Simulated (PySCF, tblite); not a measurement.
# C3H9FSeSi2: geometry, infrared bands and NMR shifts

What infrared bands and NMR shifts should C3H9FSeSi2 (`F[C@H]1C[SiH2][SiH2][Se]C1`) show?

The runs use tblite 0.8.0 and PySCF 2.14.0, with density-fitted response routines of our own; the level of theory stands in each step. All values are computed, except where a source is named. Atoms count from 0, in the outputs and in this text.

### Step 1. The molecule as given

16 atoms, charge 0, multiplicity 1; geometry from: force field or distance geometry start.

Bonds of the start (Å): F0–C1 1.37, C1–C2 1.55, C2–Si3 1.86, Si3–Si4 2.23, Si4–Se5 2.28, Se5–C6 1.96, C6–C1 1.55, C1–H7 1.10, C2–H8 1.11, C2–H9 1.12, Si3–H10 1.46, Si3–H11 1.47, Si4–H12 1.47, Si4–H13 1.48, C6–H14 1.12, C6–H15 1.11.

### Step 2. Relaxing the molecule with GFN2-xTB

The job: settings as JSON, then the geometry in Å.

```
{"job": {"kind": "relax", "xc": "GFN2-xTB", "basis": "xTB"}, "charge": 0, "multiplicity": 1}
F     -2.668100     0.710900    -0.476000
C     -1.387600     0.227700    -0.535100
C     -0.433400     1.304100     0.031500
Si     1.363800     0.953200    -0.319600
Si     1.745400    -1.121400     0.404300
Se     0.005700    -2.348000    -0.416600
C     -1.327800    -1.090000     0.271900
H     -1.140500     0.031200    -1.589400
H     -0.586300     1.422100     1.123700
H     -0.685400     2.277600    -0.450400
H      1.605000     1.010300    -1.761100
H      2.220100     1.902200     0.398800
H      1.723300    -1.149200     1.876700
H      3.031900    -1.620000    -0.126000
H     -1.162400    -0.895300     1.359400
H     -2.311300    -1.606200     0.196500
```

Command:

```console
OMP_NUM_THREADS=1 python probes_run.py task.json out
```

The driver reads the jobs from task.json and runs them one after another.

Output:

```text
step      E/eV     max force
  0    -609.09556    1.315
  1    -609.18402    0.589
  2    -609.21628    0.390
  3    -609.23802    0.441
  4    -609.26987    0.421
  5    -609.29147    0.385
  6    -609.30886    0.399
  7    -609.32285    0.263
  8    -609.33527    0.269
  9    -609.34501    0.209
 10    -609.35140    0.203
 11    -609.35511    0.158
 12    -609.35768    0.129
 13    -609.35972    0.134
 14    -609.36125    0.101
 15    -609.36237    0.082
 16    -609.36331    0.105
 17    -609.36411    0.085
 18    -609.36465    0.060
 19    -609.36500    0.043
 20    -609.36529    0.043
 21    -609.36562    0.050
 22    -609.36600    0.068
 23    -609.36636    0.058
 24    -609.36663    0.042
 25    -609.36682    0.029
 26    -609.36694    0.024
 27    -609.36704    0.026
 28    -609.36715    0.034
 29    -609.36730    0.043
 30    -609.36750    0.042
 31    -609.36770    0.033
 32    -609.36785    0.026
 33    -609.36795    0.022
 34    -609.36804    0.027
 35    -609.36814    0.032
 36    -609.36825    0.028
 37    -609.36834    0.020
 38    -609.36842    0.021
 39    -609.36850    0.019
 40    -609.36858    0.027
 41    -609.36865    0.026
 42    -609.36872    0.018
 43    -609.36878    0.021
 44    -609.36884    0.019
 45    -609.36889    0.026
 46    -609.36894    0.025
 47    -609.36899    0.018
 48    -609.36904    0.015
 49    -609.36908    0.019
 50    -609.36912    0.021
 51    -609.36916    0.016
 52    -609.36920    0.015
 53    -609.36924    0.016
 54    -609.36929    0.020
 55    -609.36935    0.026
 56    -609.36943    0.025
 57    -609.36952    0.023
 58    -609.36961    0.025
 59    -609.36970    0.021
 60    -609.36979    0.027
 61    -609.36989    0.030
 62    -609.36998    0.021
 63    -609.37004    0.016
 64    -609.37007    0.016
 65    -609.37010    0.015
 66    -609.37012    0.012
 67    -609.37015    0.012
 68    -609.37017    0.008
```

Relaxation path: (not every step is listed)

```
step  energy from step 0 (eV)  largest force (eV/Å)
   0                   0.0000                1.3153
   1                  -0.0885                0.5892
   2                  -0.1207                0.3896
   3                  -0.1425                0.4407
   4                  -0.1743                0.4206
   5                  -0.1959                0.3848
   6                  -0.2133                0.3990
   7                  -0.2273                0.2629
   8                  -0.2397                0.2693
  13                  -0.2642                0.1340
  18                  -0.2691                0.0600
  23                  -0.2708                0.0582
  28                  -0.2716                0.0340
  33                  -0.2724                0.0220
  38                  -0.2729                0.0212
  43                  -0.2732                0.0210
  48                  -0.2735                0.0154
  53                  -0.2737                0.0156
  58                  -0.2740                0.0248
  63                  -0.2745                0.0156
  64                  -0.2745                0.0158
  65                  -0.2745                0.0150
  66                  -0.2746                0.0116
  67                  -0.2746                0.0117
  68                  -0.2746                0.0083
```

Close pairs (by a distance rule), those that changed most:

```
   bond  before (Å)  after (Å)  change (Å)
Si3–Si4       2.230      2.326      +0.096
 C2–Si3       1.864      1.911      +0.046
  C1–C2       1.546      1.520      -0.026
 C6–H14       1.117      1.092      -0.025
  C1–C6       1.546      1.523      -0.023
  C2–H9       1.115      1.092      -0.023
  F0–C1       1.370      1.393      +0.023
 C6–H15       1.113      1.092      -0.021
```

The end geometry stands in the next job.

### Step 3. Harmonic vibrations with GFN2-xTB

The job: settings as JSON, then the geometry in Å.

```
{"job": {"kind": "ir", "xc": "GFN2-xTB", "basis": "xTB"}, "charge": 0, "multiplicity": 1}
F     -2.674275     0.707408    -0.499958
C     -1.367916     0.225712    -0.525669
C     -0.456711     1.325187    -0.005706
Si     1.403656     1.008222    -0.305636
Si     1.851356    -1.150685     0.434960
Se     0.017113    -2.363667    -0.247346
C     -1.358900    -1.059919     0.290507
H     -1.168029     0.008198    -1.583932
H     -0.658521     1.464537     1.059096
H     -0.754037     2.253581    -0.498551
H      1.652684     1.177590    -1.743282
H      2.138506     2.050160     0.416202
H      1.956896    -1.335049     1.888435
H      2.961559    -1.868626    -0.184604
H     -1.242330    -0.856578     1.356933
H     -2.308650    -1.577127     0.137139
```

Output:

```text
mode    cm-1     km/mol
  1      53.9      0.04
  2     100.7      0.44
  3     141.8      1.41
  4     162.4      8.00
  5     215.1      1.43
  6     314.1      4.68
  7     334.2     36.30
  8     341.4     41.87
  9     387.8      7.07
 10     408.3      8.39
 11     425.7      6.69
 12     450.2      0.52
 13     546.8      5.13
 14     556.5     17.88
 15     597.9    596.28
 16     653.7     54.47
 17     659.3    130.10
 18     757.7     53.30
 19     767.1    278.43
 20     775.1     81.06
 21     790.0    116.49
 22     821.5     23.54
 23     954.5      8.94
 24     970.2    118.32
 25    1057.9     21.71
 26    1115.0     14.39
 27    1204.8      9.55
 28    1209.6      8.47
 29    1241.3      9.30
 30    1303.2      6.03
 31    1311.8     16.95
 32    1430.7      6.15
 33    1475.3      4.94
 34    2190.9     54.76
 35    2212.8    384.86
 36    2238.0    330.82
 37    2275.3    227.54
 38    2897.8     28.63
 39    2954.0      9.97
 40    2962.5     37.37
 41    2972.0      3.45
 42    2978.2      8.99
```

The strongest bands and the atoms that carry them (share of the mass-weighted mode):

```
cm⁻¹  km/mol                                   atoms
 598   596.3  H12 25 %, H13 24 %, H10 23 %, H11 17 %
 659   130.1   C6 23 %, H10 17 %, H12 15 %, H13 12 %
 767   278.4            H13 23 %, H12 22 %, H11 11 %
 790   116.5  H12 22 %, H13 21 %, H10 17 %, H11 17 %
 970   118.3                        C1 53 %, F0 24 %
2213   384.9                      H10 80 %, H12 17 %
2238   330.8                                H11 96 %
2275   227.5                                H13 96 %
```

### Step 4. Shielding tensors: PBE0/pcSseg-1

Settings changed since step 3:

```diff
@@ -1,2 +1,2 @@
-{"job": {"kind": "ir", "xc": "GFN2-xTB", "basis": "xTB"}, "charge": 0, "multiplicity": 1}
+{"job": {"kind": "nmr", "xc": "PBE0", "basis": "pcSseg-1"}, "charge": 0, "multiplicity": 1}
 F     -2.674275     0.707408    -0.499958
```

With the program's defaults for keys left out, this is: GIAO PBE0/pcSseg-1 NMR shielding, non-relativistic, gas phase.

Output:

```text
coarse grid: 63248 points
cycle   1  E = -3199.0191372374  dE = -4.374e-01  |g| = 8.212e-01  |ddm| = 3.742e+00
cycle   2  E = -3198.9916278256  dE =  2.751e-02  |g| = 7.778e-01  |ddm| = 9.414e-01
cycle   3  E = -3199.0730204120  dE = -8.139e-02  |g| = 2.039e-01  |ddm| = 6.702e-01
cycle   4  E = -3199.0789199872  dE = -5.900e-03  |g| = 4.052e-02  |ddm| = 1.425e-01
cycle   5  E = -3199.0791321416  dE = -2.122e-04  |g| = 1.190e-02  |ddm| = 3.723e-02
cycle   6  E = -3199.0791693184  dE = -3.718e-05  |g| = 2.103e-03  |ddm| = 1.344e-02
cycle   7  E = -3199.0791702688  dE = -9.504e-07  |g| = 9.135e-04  |ddm| = 3.115e-03
final grid: 130504 points
cycle   8  E = -3199.0791749070  dE =  1.616e-07  |g| = 1.294e-03  |ddm| = 2.766e-03
cycle   9  E = -3199.0791744058  dE =  5.012e-07  |g| = 1.898e-03  |ddm| = 3.041e-03
cycle  10  E = -3199.0791753448  dE = -9.390e-07  |g| = 1.141e-04  |ddm| = 1.818e-03
cycle  11  E = -3199.0791753474  dE = -2.600e-09  |g| = 1.323e-05  |ddm| = 1.012e-04
cycle  12  E = -3199.0791753474  dE = -3.001e-11  |g| = 4.931e-06  |ddm| = 1.778e-05
converged SCF energy = -3199.0791753474

GIAO shielding tensors (ppm)
atom      isotropic    diamagn.    paramagn.     s11        s22        s33       span
  0 F      318.408     472.521    -154.113    236.846    349.717    368.662    131.817
  1 C       89.413     243.601    -154.188     54.610     70.592    143.037     88.427
  2 C      165.679     252.745     -87.067    147.670    157.798    191.568     43.899
  3 Si     423.956     879.487    -455.531    392.066    419.932    459.871     67.805
  4 Si     419.478     878.723    -459.244    379.273    422.930    456.232     76.959
  5 Se    1987.637    3000.799   -1013.162   1570.875   1792.288   2599.747   1028.873
  6 C      153.411     248.360     -94.949    136.721    149.551    173.960     37.239
  7 H       26.780      30.347      -3.567     23.493     27.061     29.785      6.293
  8 H       30.486      31.312      -0.826     27.492     28.523     35.442      7.950
  9 H       29.829      29.799       0.030     24.688     28.053     36.745     12.057
 10 H       27.461      28.644      -1.184     24.230     25.155     32.997      8.767
 11 H       27.567      28.313      -0.746     23.638     24.942     34.120     10.481
 12 H       26.845      28.057      -1.212     22.038     24.739     33.757     11.719
 13 H       27.285      27.875      -0.590     23.354     24.669     33.831     10.477
 14 H       29.177      30.738      -1.561     24.264     28.133     35.134     10.871
 15 H       28.861      29.705      -0.844     21.868     28.331     36.384     14.516
```

Wall time 39 s (1 thread of Arm Neoverse V1, shared host); peak memory 1 GiB.

Shifts follow as δ = σ(reference) − σ, with reference shieldings (ppm) from runs at the same level and on the same kind of geometry: 1H TMS 31.72, 13C TMS 186.9, 29Si TMS 349.2, 19F CFCl3 170.9, 77Se Me2Se 1758. The references are single molecules in the gas phase, so shifts against H2O, NH3, PH3, H3PO4 or CFCl3 are not on the usual liquid scales and can be off by tens of ppm.

```
atoms                                                   environment  σ (ppm)  δ (ppm)
   C1                                            sp3 CH bonded to F     89.4     97.5
   C6                                          sp3 CH2 bonded to Se    153.4     33.5
   C2                                          sp3 CH2 bonded to Si    165.7     21.2
   H7                             hydrogen on an sp3 CH bonded to F    26.78     4.94
  H12  hydrogen on a silicon bonded to Se, Si, in a 6-membered ring    26.84     4.87
  H13  hydrogen on a silicon bonded to Se, Si, in a 6-membered ring    27.28     4.43
  H10   hydrogen on a silicon bonded to C, Si, in a 6-membered ring    27.46     4.26
  H11   hydrogen on a silicon bonded to C, Si, in a 6-membered ring    27.57     4.15
  H15                           hydrogen on an sp3 CH2 bonded to Se    28.86     2.86
  H14                           hydrogen on an sp3 CH2 bonded to Se    29.18     2.54
   H9                           hydrogen on an sp3 CH2 bonded to Si    29.83     1.89
   H8                           hydrogen on an sp3 CH2 bonded to Si    30.49     1.23
   F0                                     fluorine on an sp3 carbon    318.4   -147.5
  Si4           silicon bonded to Se, Si, 2 H, in a 6-membered ring    419.5    -70.3
  Si3            silicon bonded to C, Si, 2 H, in a 6-membered ring    424.0    -74.8
  Se5                selenium bonded to C, Si, in a 6-membered ring     1988     -229
```

Charges from the same density, by scheme (e):

```
atoms  Mulliken    IAO  Hirshfeld  ESP fit
   F0     -0.34  -0.34      -0.12    -0.33
   C1      0.19   0.19       0.06     0.60
   C2     -0.50  -0.54      -0.17    -0.54
  Si3      0.32   0.46       0.25     0.33
  Si4      0.34   0.32       0.20     0.07
  Se5     -0.34  -0.10      -0.04    -0.14
   C6     -0.29  -0.38      -0.09    -0.68
```

Mayer bond orders: F0–C1 0.85, C1–C2 1.02, C2–Si3 0.89, Si3–Si4 0.89, Si4–Se5 0.91, Se5–C6 1.01, C6–C1 0.97.

Ring of atoms C1, C2, Si3, Si4, Se5, C6: NICS(0) -3.7, NICS(1) -2.5, NICS(1)zz 5.0 ppm (means of both faces).

### Step 5. Outcome

```
                                 quantity                                                     value
strongest single infrared mode (GFN2-xTB)                                      598 cm⁻¹, 596 km/mol
             zero-point energy (GFN2-xTB)                                             67.5 kcal/mol
   13C shifts against TMS (PBE0/pcSseg-1)                                      97.5, 33.5, 21.2 ppm
    1H shifts against TMS (PBE0/pcSseg-1)  4.94, 4.87, 4.43, 4.26, 4.15, 2.86, 2.54, 1.89, 1.23 ppm
 19F shifts against CFCl3 (PBE0/pcSseg-1)                                                -147.5 ppm
  29Si shifts against TMS (PBE0/pcSseg-1)                                          -70.3, -74.8 ppm
77Se shifts against Me2Se (PBE0/pcSseg-1)                                                  -229 ppm
```

**Reading.** Relaxing lowered the energy by 0.275 eV in 68 steps; the close pair that moved most is Si3–Si4, from 2.230 to 2.326 Å. No mode is imaginary among the 42: a minimum at this level. The strongest single mode, at 598 cm⁻¹, is spread over several atoms, H12, H13, H10, H11 among them. Unscaled tight-binding wavenumbers are off by several per cent, some by more. Its intensities can rank the bands wrongly. C1 (sp3 CH bonded to F) lies farthest downfield among carbon, at 97.5 ppm; deshielded by the electronegative neighbour. The most deshielded hydrogen is H7 (hydrogen on an sp3 CH bonded to F), at 4.94 ppm: its carbon carries F, which withdraws density. At PBE0/pcSseg-1: Shielding is most anisotropic at Se5 (span 1029 ppm, paramagnetic term -1013 ppm). Spin-orbit coupling is left out, which matters for shieldings and couplings at and beside the heavy atoms.
